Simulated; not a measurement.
# Si3C2: from a guess to a relaxed structure

Aim: relax a trial structure of Si3C2 and see where it ends.

Method: DFT PBE, scalar-relativistic, plane waves, PAW.

**1. The structure to begin with**

The structure is hexagonal, space group P6/mmm (No. 191). The conventional cell has a = 4.657 Å, b = 4.657 Å, c = 4.343 Å, α = 90.00°, β = 90.00°, γ = 120.00°. Si (site symmetry mmm) is surrounded by 2 C at 1.34 Å. C (site symmetry -6m2) has 3 Si at 1.34 Å as nearest neighbours.

As a file:

```cif
data_structure
_symmetry_space_group_name_H-M 'P6/mmm'
_symmetry_Int_Tables_number 191
_cell_length_a 4.6567
_cell_length_b 4.6567
_cell_length_c 4.3430
_cell_angle_alpha 90.000
_cell_angle_beta 90.000
_cell_angle_gamma 120.000
_cell_volume 81.56
loop_
_atom_site_label
_atom_site_type_symbol
_atom_site_symmetry_multiplicity
_atom_site_Wyckoff_symbol
_atom_site_fract_x
_atom_site_fract_y
_atom_site_fract_z
_atom_site_occupancy
Si1 Si 3 g 0.50000 0.00000 0.50000 1
C1 C 2 d 0.33333 0.66667 0.50000 1
```

A structure generator made this guess: random cell by space group and Wyckoff sites (P6/mmm, No. 191). The dimensions are guesses.

**2. A first look at the guess**

File input.yaml:

```yaml
crystal:
  lattice:
    - [4.65672377, 0.0, 0.0]
    - [-2.32836188, 4.03284108, 0.0]
    - [0.0, 0.0, 4.34302624]
  atoms:
    - { symbol: Si, position: [0.5, 0.0, 0.5] }
    - { symbol: Si, position: [0.0, 0.5, 0.5] }
    - { symbol: Si, position: [0.5, 0.5, 0.5] }
    - { symbol: C, position: [0.33333333, 0.66666667, 0.5] }
    - { symbol: C, position: [0.66666667, 0.33333333, 0.5] }
basis:
  ecutwfc: 420
kpoints:
  mp_grid: { grid: [6, 6, 4] }
hamiltonian:
  xc: pbe
scf:
  occupations: { method: gaussian, width: 0.1 }
  lower_state_search: "off"
output:
  forces: true
  stress: true
  eigenvalues: true
```

Started as:

```console
$ dft run input.yaml --threads 1 --pin off --max-ram 2560MiB --backend cpu --events-out ev --progress --plain --runs-dir out
```

The program printed, cut to the lines that bear on the results:

```text
[...]
SCF converged after 8 iterations
Free energy (F): -2370.922540 eV
[...]
E sigma→0 (E₀):  -2370.912733 eV
Entropy (-TS):   -0.019614 eV (-3.923 meV/atom)
Fermi energy:    7.003889 eV
[...]
--- Forces (eV/Å), atoms counted from 1 ---
  atom   1  Si     0.00000000     0.00000000     0.00000000
  atom   2  Si     0.00000000    -0.00000000     0.00000000
  atom   3  Si     0.00000000    -0.00000000     0.00000000
  atom   4  C     -0.00000000    -0.00000000     0.00000000
  atom   5  C      0.00000000     0.00000000     0.00000000
[...]
--- Stress (GPa, compression-positive) ---
      237.637426       0.000000       0.000000
        0.000000     237.637426      -0.000000
        0.000000      -0.000000      -4.660046
  P = ⅓ Tr σ = 156.8716 GPa (1568.716 kbar)
--- Band table (eV; the first three rows and the last of 21) ---
  k-point 0: bands = ["-13.1778", "-9.8276", "-5.2114", "-5.2114", "-3.2622", "-3.2622", "-2.4416", "0.1087", "3.7865", "7.6500", "8.1003", "8.1003", "8.3070", "8.3070", "10.4971"]
[...]
```

Wall time 3.5 s (1 thread of Arm Neoverse N1, shared host); peak memory 0.31 GiB.

The probe gives pressure 156.9 GPa, largest force 0.00 eV/Å, gap on this mesh none (metal). A cheap, loose relaxation comes first.

**3. Spin check on a coarse mesh**

input.yaml, as its differences from that of step 2:

```diff
@@ -9,4 +9,4 @@
     - { symbol: Si, position: [0.5, 0.5, 0.5] }
-    - { symbol: C, position: [0.33333333, 0.66666667, 0.5] }
-    - { symbol: C, position: [0.66666667, 0.33333333, 0.5] }
+    - { symbol: C, position: [0.33333333, 0.66666667, 0.5], spin: 1.0 }
+    - { symbol: C, position: [0.66666667, 0.33333333, 0.5], spin: 1.0 }
 basis:
@@ -24 +24,4 @@
   eigenvalues: true
+  populations: true
+magnetization:
+  spin_polarized: true
```

Started as:

```console
$ dft run input.yaml --threads 1 --pin off --max-ram 2560MiB --backend cpu --events-out ev --progress --plain --runs-dir out
```

The program printed, cut to the lines that bear on the results:

```text
[...]
SCF converged after 19 iterations
Magnetization: -0.0000 μB (10.0000 up, 10.0000 down)
Absolute magnetization: 0.0000 μB (∫|ρ↑−ρ↓|, with the PAW one-centre terms)
Spin contamination: 0.0000 ħ² per cell (⟨S²⟩ above its minimum at these occupations)
[...]
  k-point 0 ↑: bands = ["-13.1778", "-9.8276", "-5.2114", "-5.2114", "-3.2622", "-3.2622", "-2.4416", "0.1087", "3.7865", "7.6500", "8.1003", "8.1003", "8.3070", "8.3070", "10.4971", "10.4971"]
[...]
--- Löwdin populations: 5 sites ---
  site symbol       q [e]    m [muB]
     0     Si      2.6747    -0.0000
     1     Si      2.6747    -0.0000
     2     Si      2.6747    -0.0000
     3      C      5.6829    -0.0000
     4      C      5.6829    -0.0000
  spilling = 0.030504 (of n_electrons = 20.000000)
```

It took 16 s on 1 thread of Arm Neoverse N1, shared host; peak memory 0.34 GiB.

Per atom:

```csv
atom,Löwdin electrons
Si1,2.67
Si2,2.67
Si3,2.67
C4,5.68
C5,5.68
```

The Löwdin counts miss 0.61 of the 20 electrons, which the atomic orbitals do not span, so they are no charges.

The same cell is solved with trial moments on C. The largest site moment that stays is 0.00 μB and the cell's total 0.00 μB. The workflow keeps spin only above 0.25 μB on a site, so the next run goes without spin.

(Part 1 of 3 ends here.)
